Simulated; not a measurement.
# Alloy of Cu2O and Ag2O (6 of 32 Cu sites exchanged), 48 atoms, part 2 of 3

unnamed code, PAW.

### 3 HSE06 on the final geometry

Contents of in.yaml:

```yaml
crystal:
  lattice:
    - [8.628204, 0.000000, 0.000000]
    - [0.000000, 8.628204, 0.000000]
    - [0.000000, 0.000000, 8.628204]
  atoms:
    - { symbol: Cu, position: [0.111133, 0.137607, 0.124217] }
    - { symbol: Cu, position: [0.119847, 0.114761, 0.654060] }
    - { symbol: Cu, position: [0.132412, 0.621341, 0.114582] }
    - { symbol: Cu, position: [0.101270, 0.621570, 0.627238] }
    - { symbol: Cu, position: [0.619849, 0.132806, 0.111797] }
    - { symbol: Cu, position: [0.644294, 0.125792, 0.624125] }
    - { symbol: Cu, position: [0.639713, 0.618825, 0.126159] }
    - { symbol: Cu, position: [0.628403, 0.630288, 0.621003] }
    - { symbol: Cu, position: [0.377483, 0.377059, 0.121059] }
    - { symbol: Cu, position: [0.385457, 0.868015, 0.114921] }
    - { symbol: Cu, position: [0.869978, 0.383564, 0.113384] }
    - { symbol: Cu, position: [0.875513, 0.372837, 0.623567] }
    - { symbol: Cu, position: [0.877800, 0.877576, 0.132002] }
    - { symbol: Cu, position: [0.869882, 0.871225, 0.647654] }
    - { symbol: Cu, position: [0.368705, 0.118700, 0.884493] }
    - { symbol: Cu, position: [0.395329, 0.627043, 0.355930] }
    - { symbol: Cu, position: [0.872328, 0.129030, 0.881193] }
    - { symbol: Cu, position: [0.879128, 0.620601, 0.371219] }
    - { symbol: Cu, position: [0.869520, 0.624849, 0.878329] }
    - { symbol: Cu, position: [0.115688, 0.381519, 0.365467] }
    - { symbol: Cu, position: [0.118546, 0.372935, 0.882892] }
    - { symbol: Cu, position: [0.099201, 0.875482, 0.882311] }
    - { symbol: Cu, position: [0.627737, 0.388078, 0.356005] }
    - { symbol: Cu, position: [0.635737, 0.370452, 0.877551] }
    - { symbol: Cu, position: [0.648785, 0.872585, 0.375005] }
    - { symbol: Cu, position: [0.618454, 0.869936, 0.877036] }
    - { symbol: Ag, position: [0.378021, 0.374211, 0.624117] }
    - { symbol: Ag, position: [0.375243, 0.874212, 0.629143] }
    - { symbol: Ag, position: [0.385860, 0.131646, 0.363925] }
    - { symbol: Ag, position: [0.369151, 0.619353, 0.875891] }
    - { symbol: Ag, position: [0.875152, 0.130683, 0.377962] }
    - { symbol: Ag, position: [0.130737, 0.866553, 0.379222] }
    - { symbol: O, position: [0.990709, 0.006669, 0.009504] }
    - { symbol: O, position: [0.998300, 0.993757, 0.533950] }
    - { symbol: O, position: [0.998823, 0.505720, 0.997062] }
    - { symbol: O, position: [0.994483, 0.493934, 0.496716] }
    - { symbol: O, position: [0.501605, 0.999018, 0.997204] }
    - { symbol: O, position: [0.534817, 0.998829, 0.498054] }
    - { symbol: O, position: [0.520321, 0.487097, 0.009483] }
    - { symbol: O, position: [0.517213, 0.513747, 0.484972] }
    - { symbol: O, position: [0.234803, 0.268445, 0.234287] }
    - { symbol: O, position: [0.240489, 0.241312, 0.771076] }
    - { symbol: O, position: [0.267770, 0.736723, 0.229194] }
    - { symbol: O, position: [0.208827, 0.750283, 0.752978] }
    - { symbol: O, position: [0.739234, 0.262879, 0.227692] }
    - { symbol: O, position: [0.756745, 0.252104, 0.750892] }
    - { symbol: O, position: [0.760610, 0.745904, 0.247719] }
    - { symbol: O, position: [0.740866, 0.744383, 0.759171] }
kpoints:
  mp_grid: { grid: [1, 1, 1] }
hamiltonian:
  xc: hse06
scf:
  occupations: { method: fermi_dirac, width: 0.01 }
output:
  forces: true
  eigenvalues: true
  populations: true
  eigenstates: { kpoints: [[0, 0, 0]], e_range: [-6.0, 6.0], localisation: true }
```

Started as:

```bash
$ dft run in.yaml --threads 2 --pin off --max-ram 30400MiB --runs-dir r --events-out ev --progress --plain --backend cuda --devices 0, --max-vram 18GiB
```

What it wrote:

```text
Pseudopotentials: kind: paw
Functional definition: HSE06
  parameter a = 0.25
  parameter omega = 0.11/bohr
  exchange = pbe_x - a*pbe_x_sr(omega) + a*exact_x_sr(omega)
  correlation = pbe_c
Crystal: 48 atoms, lattice volume = 642.334 Å³
Basis set: ecut = 420 eV, 12533 PW (Γ), exchange–correlation on 120×120×120 points (8 copies of the dense FFT grid, shifted against one another)
Bands: 423, of which v1, the nominal top of the filled ones, is band 352 counted from 1 (351 counted from 0)
Symmetry: 1 space group operations
Space group: P1 (ITA 1), of the structure as read, at distance tolerance 8.6e-5 Å
k-points: 1
Non-local potential: Cu, projectors of the file, l = 0: 3, l = 1: 2, l = 2: 3, l = 3: 1
Non-local potential: Ag, projectors of the file, l = 0: 3, l = 1: 2, l = 2: 2, l = 3: 1
Non-local potential: O, projectors of the file, l = 0: 2, l = 1: 2, l = 2: 1
PAW form: soft (Blöchl's): semilocal exchange-correlation on the pseudo side does not see the compensation charge
PAW frozen core: Cu, regenerated for the run's functional, and the local potential with it (the file was generated under x = pbe(κ = 0.804, μ = 0.2195149727645171), c = pbe(β = 0.06672455060314922))
PAW frozen core: Ag, regenerated for the run's functional, and the local potential with it (the file was generated under x = pbe(κ = 0.804, μ = 0.2195149727645171), c = pbe(β = 0.06672455060314922))
PAW frozen core: O, regenerated for the run's functional, and the local potential with it (the file was generated under x = pbe(κ = 0.804, μ = 0.2195149727645171), c = pbe(β = 0.06672455060314922))
PAW one-centre angular grid: Cu, 590 points (default); XC on 64 Gauss nodes
PAW one-centre angular grid: Ag, 590 points (default); XC on 96 Gauss nodes
PAW one-centre angular grid: O, 110 points (default); XC on 96 Gauss nodes
Initial density: superposition of atomic densities (neutral atoms: chi_scale 0, normalization atom), corrected by the library's trained network
Initial wavefunctions: pseudopotential atomic-orbital guess
Functional: x = pbe(κ = 0.804, μ = 0.2195149727645171), c = pbe(β = 0.06672455060314922), warm-up for x = pbe(κ = 0.804, μ = 0.2195149727645171) + 0.25 (exact − pbe) at short range (hse, ω = 0.20786987370883472 Å⁻¹), c = pbe(β = 0.06672455060314922); HSE06 as pw.x's `hse` composes it (authors' and Libxc's form: `xc: wpbeh`)
SCF iter   1: F=—  HF=-226849.926058 eV  |F-HF|=—  |Δ(HF+E_count)|=         —  Δρ=5.57e-3  dr2=2.08e-1  ethr=1.77e-3  ⟨swp⟩=17.0  Hψ=1884  notcnv=0
preconditioner: auto → none  [insulator: Δε(μ)=0.423 eV  Ē_g=10.026 eV  σ=0.010 eV  W_gap=1.00  n_scr=250 (ndim 8)  ℏωp=31.0 eV  f_vac=0.022  D(μ)=0.00/eV (n_scr^D=0)]
SCF iter   2: F=—  HF=-226849.975403 eV  |F-HF|=—  |Δ(HF+E_count)|=   4.93e-2  Δρ=9.45e-3  dr2=5.60e-1  ethr=2.95e-5  ⟨swp⟩=5.0  Hψ=1236  notcnv=0
SCF iter   3: F=—  HF=-226849.907924 eV  |F-HF|=—  |Δ(HF+E_count)|=   6.75e-2  Δρ=5.13e-3  dr2=1.36e-1  ethr=2.95e-5  ⟨swp⟩=4.0  Hψ=1144  notcnv=0
iter 4 solved again at ethr=7.50e-7 eV; its pass at ethr=1.93e-5 eV (dr2=5.28e-3 eV) is discarded
SCF iter   4: F=—  HF=-226849.889580 eV  |F-HF|=—  |Δ(HF+E_count)|=   1.83e-2  Δρ=9.97e-4  dr2=4.95e-3  ethr=7.50e-7  ⟨swp⟩=4.0  Hψ=1918  notcnv=0
SCF iter   5: F=—  HF=-226849.890585 eV  |F-HF|=—  |Δ(HF+E_count)|=   1.00e-3  Δρ=1.26e-3  dr2=7.69e-3  ethr=7.03e-7  ⟨swp⟩=5.0  Hψ=1162  notcnv=0
SCF iter   6: F=—  HF=-226849.889640 eV  |F-HF|=—  |Δ(HF+E_count)|=   9.45e-4  Δρ=3.07e-4  dr2=4.28e-4  ethr=7.03e-7  ⟨swp⟩=3.0  Hψ=988  notcnv=0
SCF iter   7: F=—  HF=-226849.889643 eV  |F-HF|=—  |Δ(HF+E_count)|=   2.89e-6  Δρ=1.25e-4  dr2=6.15e-5  ethr=6.08e-8  ⟨swp⟩=3.0  Hψ=855  notcnv=0
SCF iter   8: F=—  HF=-226849.889655 eV  |F-HF|=—  |Δ(HF+E_count)|=   1.27e-5  Δρ=1.11e-4  dr2=5.40e-5  ethr=8.74e-9  ⟨swp⟩=3.0  Hψ=918  notcnv=0
SCF iter   9: F=-226849.889647 eV  HF=-226849.889655 eV  |F-HF|=7.81e-6  |Δ(HF+E_count)|=   3.04e-7  Δρ=4.82e-5  dr2=1.02e-5  ethr=7.68e-9  ⟨swp⟩=3.0  Hψ=792  notcnv=0
SCF 1 stopped early in 9 iterations: F = -226849.889647 eV  dr2 = 1.02e-5
Initial density: handed on by an earlier stage of this run
Initial wavefunctions: those handed on with the density
Functional: x = pbe(κ = 0.804, μ = 0.2195149727645171) + 0.25 (exact − pbe) at short range (hse, ω = 0.20786987370883472 Å⁻¹), c = pbe(β = 0.06672455060314922); HSE06 as pw.x's `hse` composes it (authors' and Libxc's form: `xc: wpbeh`)
Exchange kernel: α = 0.2500, screened, ω = 0.2079 Å⁻¹, Wigner–Seitz truncation, v(0) = 825.3009 eV·Å³, q-mesh 1×1×1, nearest image of the exchange supercell L = 8.63 Å, pair-density grid 45×45×45, without the augmentation charges, whose exchange is taken in its separable form (sized by the pseudopotential files, 60×60×60 at the most), smooth part of the exact exchange by density-matrix convolution [...]
Frozen-core exchange: fock
SCF iter   1: F=—  HF=-226845.173905 eV  |F-HF|=—  |Δ(HF+E_count)|=         —  Δρ=4.96e-2  dr2=1.12e1  ethr=1.45e-8  ⟨swp⟩=9.0  Hψ=2423  notcnv=0
preconditioner: auto → none  [insulator: Δε(μ)=1.858 eV  Ē_g=12.571 eV  σ=0.010 eV  W_gap=1.00  n_scr=250 (ndim 8)  ℏωp=31.0 eV  f_vac=0.023  D(μ)=0.00/eV (n_scr^D=0)]
SCF iter   2: F=—  HF=-226845.738099 eV  |F-HF|=—  |Δ(HF+E_count)|=   5.64e-1  Δρ=4.93e-2  dr2=1.05e1  ethr=1.45e-8  ⟨swp⟩=6.0  Hψ=2278  notcnv=0
SCF iter   3: F=—  HF=-226842.969647 eV  |F-HF|=—  |Δ(HF+E_count)|=    2.77e0  Δρ=1.00e-2  dr2=5.47e-1  ethr=1.45e-8  ⟨swp⟩=6.0  Hψ=2223  notcnv=0
SCF iter   4: F=—  HF=-226843.365015 eV  |F-HF|=—  |Δ(HF+E_count)|=   3.95e-1  Δρ=8.65e-3  dr2=3.74e-1  ethr=1.45e-8  ⟨swp⟩=5.0  Hψ=1948  notcnv=0
SCF iter   5: F=—  HF=-226843.292053 eV  |F-HF|=—  |Δ(HF+E_count)|=   7.30e-2  Δρ=1.69e-3  dr2=1.76e-2  ethr=1.45e-8  ⟨swp⟩=5.0  Hψ=1897  notcnv=0
SCF iter   6: F=—  HF=-226843.303604 eV  |F-HF|=—  |Δ(HF+E_count)|=   1.16e-2  Δρ=1.52e-3  dr2=1.38e-2  ethr=1.45e-8  ⟨swp⟩=5.0  Hψ=1653  notcnv=0
SCF iter   7: F=—  HF=-226843.300739 eV  |F-HF|=—  |Δ(HF+E_count)|=   2.86e-3  Δρ=3.91e-4  dr2=9.37e-4  ethr=1.45e-8  ⟨swp⟩=4.0  Hψ=1498  notcnv=0
SCF iter   8: F=—  HF=-226843.301903 eV  |F-HF|=—  |Δ(HF+E_count)|=   1.16e-3  Δρ=5.71e-4  dr2=1.55e-3  ethr=1.45e-8  ⟨swp⟩=5.0  Hψ=1293  notcnv=0
[... from here the SCF cycle lines were not kept, up to the last twenty ...]
SCF iter  10: F=-226843.301623 eV  HF=-226843.301650 eV  |F-HF|=2.72e-5  |Δ(HF+E_count)|=   4.27e-5  Δρ=7.79e-5  dr2=2.99e-5  ethr=1.45e-8  ⟨swp⟩=3.0  Hψ=939  notcnv=0
SCF 2 stopped early in 10 iterations: F = -226843.301623 eV  dr2 = 2.99e-5
  Residual-converged pass: ⟨swp⟩=4.0  Hψ=1137  notcnv=0  max |occ|·‖R‖ = 6.4e-6 eV (tolerance 6.7e-6 eV)  dr2=3.00e-5  dr2_onsite=1.04e-5  max |Δocc| = 0.0e0
hybrid outer 1: dexx = +4.715e-1 eV, tail = 1.67e-3 eV
SCF iter   1: F=—  HF=-226843.301584 eV  |F-HF|=—  |Δ(HF+E_count)|=         —  Δρ=1.26e-4  dr2=4.60e-5  ethr=1.19e-6  ⟨swp⟩=4.0  Hψ=969  notcnv=0
preconditioner: auto → none  [insulator: Δε(μ)=1.836 eV  Ē_g=12.262 eV  σ=0.010 eV  W_gap=1.00  n_scr=250 (ndim 8)  ℏωp=31.0 eV  f_vac=0.035  D(μ)=0.00/eV (n_scr^D=0)]
SCF iter   2: F=—  HF=-226843.301625 eV  |F-HF|=—  |Δ(HF+E_count)|=   4.07e-5  Δρ=1.14e-4  dr2=5.96e-5  ethr=6.13e-9  ⟨swp⟩=4.0  Hψ=1357  notcnv=0
SCF iter   3: F=—  HF=-226843.301615 eV  |F-HF|=—  |Δ(HF+E_count)|=   1.05e-5  Δρ=3.31e-5  dr2=3.73e-6  ethr=6.13e-9  ⟨swp⟩=3.0  Hψ=926  notcnv=0
SCF iter   4: F=—  HF=-226843.301615 eV  |F-HF|=—  |Δ(HF+E_count)|=   3.36e-7  Δρ=2.91e-5  dr2=3.41e-6  ethr=5.06e-10  ⟨swp⟩=5.0  Hψ=1018  notcnv=0
SCF iter   5: F=—  HF=-226843.301614 eV  |F-HF|=—  |Δ(HF+E_count)|=   6.05e-7  Δρ=1.07e-5  dr2=5.42e-7  ethr=4.60e-10  ⟨swp⟩=3.0  Hψ=905  notcnv=0
SCF iter   6: F=—  HF=-226843.301614 eV  |F-HF|=—  |Δ(HF+E_count)|=   6.92e-8  Δρ=4.86e-6  dr2=1.26e-7  ethr=7.24e-11  ⟨swp⟩=5.0  Hψ=1004  notcnv=0  defer=2
SCF iter   7: F=-226843.301614 eV  HF=-226843.301614 eV  |F-HF|=1.37e-8  |Δ(HF+E_count)|=   2.19e-8  Δρ=2.03e-6  dr2=1.61e-8  ethr=1.70e-11  ⟨swp⟩=6.0  Hψ=898  notcnv=0
SCF 3 converged in 7 iterations: F = -226843.301614 eV  dr2 = 1.61e-8
  Residual-converged pass: ⟨swp⟩=3.0  Hψ=980  notcnv=0  max |occ|·‖R‖ = 1.2e-6 eV (tolerance 1.6e-6 eV)  dr2=1.66e-8  dr2_onsite=7.69e-9  max |Δocc| = 0.0e0
hybrid outer 2: dexx = +1.984e-5 eV, tail = 1.72e-6 eV, Δε = 4.95e-3 eV (about 2.04e-4 eV left of the loop's levels), ΔF = 1.80e-2 eV/Å (tail 3.49e-3)
SCF iter   1: F=—  HF=-226843.301616 eV  |F-HF|=—  |Δ(HF+E_count)|=         —  Δρ=3.85e-6  dr2=5.05e-8  ethr=1.22e-9  ⟨swp⟩=5.0  Hψ=942  notcnv=0
preconditioner: auto → none  [insulator: Δε(μ)=1.836 eV  Ē_g=12.263 eV  σ=0.010 eV  W_gap=1.00  n_scr=250 (ndim 8)  ℏωp=31.0 eV  f_vac=0.035  D(μ)=0.00/eV (n_scr^D=0)]
SCF iter   2: F=—  HF=-226843.301616 eV  |F-HF|=—  |Δ(HF+E_count)|=   3.54e-8  Δρ=4.54e-6  dr2=1.01e-7  ethr=1.01e-11 (applied; sched 6.72e-12)  ⟨swp⟩=4.0  Hψ=985  notcnv=0
SCF iter   3: F=-226843.301616 eV  HF=-226843.301616 eV  |F-HF|=8.27e-9  |Δ(HF+E_count)|=   1.47e-8  Δρ=1.67e-6  dr2=9.64e-9  ethr=1.25e-11 (applied; sched 6.72e-12)  ⟨swp⟩=3.0  Hψ=878  notcnv=0
SCF 4 converged in 3 iterations: F = -226843.301616 eV  dr2 = 9.64e-9
  Residual-converged pass: ⟨swp⟩=3.0  Hψ=990  notcnv=0  max |occ|·‖R‖ = 1.2e-6 eV (tolerance 1.6e-6 eV)  dr2=1.17e-8  dr2_onsite=4.10e-9  max |Δocc| = 0.0e0
hybrid outer 3: dexx = +2.885e-8 eV, tail = 2.59e-8 eV, Δε = 1.42e-4 eV (about 2.98e-5 eV left of the loop's levels), ΔF = 1.86e-4 eV/Å (tail 2.00e-4)
NSCF: frozen V_eff on 1 k-points
hybrid SCF converged: 3 outer / 20 inner (+9 warm-up), last move |dexx| = 2.88e-8 eV, tail = 2.59e-8 eV
Stability not checked: this state was not tested for a lower state beside it, because the functional holds exact exchange (a hybrid, or Hartree-Fock), whose exchange loop this test does not read (fock_operator; see scf.lower_state_search)
Free energy (F): -226843.301616 eV
Harris-Foulkes:  -226843.301616 eV  (|F-HF|=8.27e-9)
Internal energy: -226843.301616 eV  (E = F + TS)
E sigma→0 (E₀):  -226843.301616 eV
Fermi energy:    11.452334 eV
--- Per-component energies (eV) ---
  E_band       = -15526.707677
  E_kinetic    = 13798.398747
  E_local      = -147127.083617  (includes V_loc(G=0)·N_el)
  E_nonlocal   = 11768.340310
  E_hartree    = 64813.297665
  E_xc         = -3654.751531
  E_vxc        = -4642.091228  (∫ρ·V_xc dr)
  E_exx        = -3626.880167  (= α·E_x^exact, valence–valence)
  E_paw        = -66758.041070  (= ΣΔE_a)
  E_vpaw       = -11697.146725  (= ΣTr[D̂ρ^β])
  E_aug_tail   = 0.046449  (compensation charges beyond the density's cutoff)
  E_ewald      = -96046.871752
  E_core_change = -9.756546  (= ΣΔE_core)
  E_smearing   = -0.000000  (= −TS)
  E_closure    = -0.000104  (closes the sum)
  Σ components = -226843.301616   (vs F -226843.301616, Δ=0.00e0)
--- Forces (eV/Å), atoms counted from 1 ---
  atom   1  Cu     0.05758342    -0.06904034    -0.01247895
  atom   2  Cu     0.02453345     0.08623006    -0.10499595
  atom   3  Cu    -0.06914733     0.00416041     0.04216379
  atom   4  Cu     0.06814744    -0.04589512    -0.03535014
  atom   5  Cu     0.04489178    -0.04522743     0.01707636
  atom   6  Cu    -0.05689153     0.03792639     0.06564200
  atom   7  Cu    -0.01707532     0.06397325    -0.04082903
  atom   8  Cu     0.04595253    -0.03575405     0.01673612
  atom   9  Cu     0.00011163     0.00803656    -0.03430102
  atom  10  Cu    -0.02226708     0.03786595     0.01586230
  atom  11  Cu     0.02990243    -0.00111999     0.01623217
  atom  12  Cu    -0.01326569     0.03248043     0.03240078
  atom  13  Cu    -0.03860897    -0.02350487    -0.05424896
  atom  14  Cu    -0.03921440    -0.03290953    -0.04155315
  atom  15  Cu     0.02117912     0.00283885    -0.00780611
  atom  16  Cu    -0.08416005     0.00437613     0.06525769
  atom  17  Cu    -0.02986658    -0.01100372    -0.00586053
  atom  18  Cu    -0.00556589     0.01337122     0.01709355
  atom  19  Cu     0.00759310    -0.02170456     0.00112227
  atom  20  Cu     0.03313432     0.01165861     0.04892518
  atom  21  Cu    -0.03435793     0.00397991    -0.01354769
  atom  22  Cu     0.06394684     0.01959244     0.08205346
  atom  23  Cu     0.04856284    -0.04734189     0.05780621
  atom  24  Cu    -0.03289094     0.00821947    -0.04105226
  atom  25  Cu    -0.02603821    -0.02147812    -0.05964490
  atom  26  Cu     0.08100201     0.03861524     0.03240092
  atom  27  Ag    -0.02140738    -0.01445842    -0.01848466
  atom  28  Ag     0.02184281    -0.00695647     0.03291414
  atom  29  Ag    -0.01110484    -0.03290982    -0.00733033
  atom  30  Ag     0.01918004     0.01892704    -0.01185810
  atom  31  Ag     0.03141168     0.02402148    -0.02426290
  atom  32  Ag    -0.05295267     0.00070452    -0.04061288
  atom  33  O      0.00119767     0.06963963     0.11028670
  atom  34  O      0.08841398    -0.01555888     0.14954064
  atom  35  O      0.07244803     0.03000152     0.00309711
  atom  36  O      0.02318941    -0.00157723    -0.02060727
  atom  37  O     -0.03828973    -0.02967858    -0.00315631
  atom  38  O      0.07476214     0.04667382    -0.00119940
  atom  39  O      0.03879537    -0.07072335     0.07131967
  atom  40  O      0.03993663     0.08635610    -0.02376037
  atom  41  O     -0.08491638     0.02278089    -0.01944212
  atom  42  O     -0.01049618    -0.06706476     0.04471391
  atom  43  O      0.12006183    -0.03865843    -0.08331682
  atom  44  O     -0.13484813    -0.01253637    -0.10152985
  atom  45  O     -0.13155099     0.03183867    -0.06167516
  atom  46  O     -0.00978633    -0.04205941    -0.07311141
  atom  47  O      0.05281948     0.00489656     0.03768549
  atom  48  O     -0.14588246    -0.02198261    -0.01831669
  max |Σ_I F_I| component: 2.12e-5 eV/Å
--- Band table (eV) ---
  k-point 0: bands = [... 340 lower levels ..., "9.7950", "9.8223", "9.9137", "10.0644", "10.1052", "10.1406", "10.1837", "10.2234", "10.2725", "10.4883", "10.5162", "10.5336", "12.3694", "13.0706", "13.1099", "13.5890", "13.6060", "13.7328", "13.8645", "13.8993", "13.9724", "14.0565", "14.1054", "14.2271", ... 59 higher levels ...]
--- Löwdin populations: 48 sites ---
  site symbol       q [e]
     0     Cu     18.4212
     1     Cu     18.4176
     2     Cu     18.4232
     3     Cu     18.4207
     4     Cu     18.4251
     5     Cu     18.4192
     6     Cu     18.4300
     7     Cu     18.4219
     8     Cu     18.4252
     9     Cu     18.4213
    10     Cu     18.4266
    11     Cu     18.4263
    12     Cu     18.4204
    13     Cu     18.4283
    14     Cu     18.4258
    15     Cu     18.4227
    16     Cu     18.4313
    17     Cu     18.4281
    18     Cu     18.4272
    19     Cu     18.4213
    20     Cu     18.4255
    21     Cu     18.4282
    22     Cu     18.4221
    23     Cu     18.4220
    24     Cu     18.4235
    25     Cu     18.4232
    26     Ag     18.4474
    27     Ag     18.4466
    28     Ag     18.4485
    29     Ag     18.4473
    30     Ag     18.4469
    31     Ag     18.4469
    32      O      7.0069
    33      O      7.0101
    34      O      7.0067
    35      O      7.0056
    36      O      7.0052
    37      O      7.0087
    38      O      7.0085
    39      O      7.0083
    40      O      7.0077
    41      O      7.0079
    42      O      7.0071
    43      O      7.0084
    44      O      7.0095
    45      O      7.0062
    46      O      7.0060
    47      O      7.0065
  spilling = 0.003081 (of n_electrons = 704.000000)
```

Wall time 61 s (1 × NVIDIA H100 80GB HBM3 with 2 threads of AMD EPYC 7R13, shared host); peak host memory 2.5 GiB.

Top filled level 10.534 eV, lowest empty level 12.369 eV: 1.84 eV apart at the Γ point alone.

The states next to the gap (eigenstates.tsv), from the top filled level:

| level (eV) | spin | filling | atoms sharing it | main element | its share | largest atom |
| --- | --- | --- | --- | --- | --- | --- |
| -0.39 | both | 2.00 | 27.3 | Cu | 0.69 | – |
| -0.35 | both | 2.00 | 19.9 | Cu | 0.75 | Cu5 (0.12) |
| -0.31 | both | 2.00 | 19.0 | Cu | 0.75 | Cu7 (0.16) |
| -0.26 | both | 2.00 | 17.8 | Cu | 0.78 | Cu14 (0.12) |
| -0.05 | both | 2.00 | 30.8 | Cu | 0.71 | – |
| -0.02 | both | 2.00 | 33.4 | Cu | 0.73 | – |
| 0.00 | both | 2.00 | 28.9 | Cu | 0.78 | – |
| 1.84 | both | 0.00 | 41.4 | Cu | 0.61 | – |

The largest force by HSE06 is 0.17 eV/Å, on O34: the geometry is not this level's minimum.

[end of part 2 of 3]
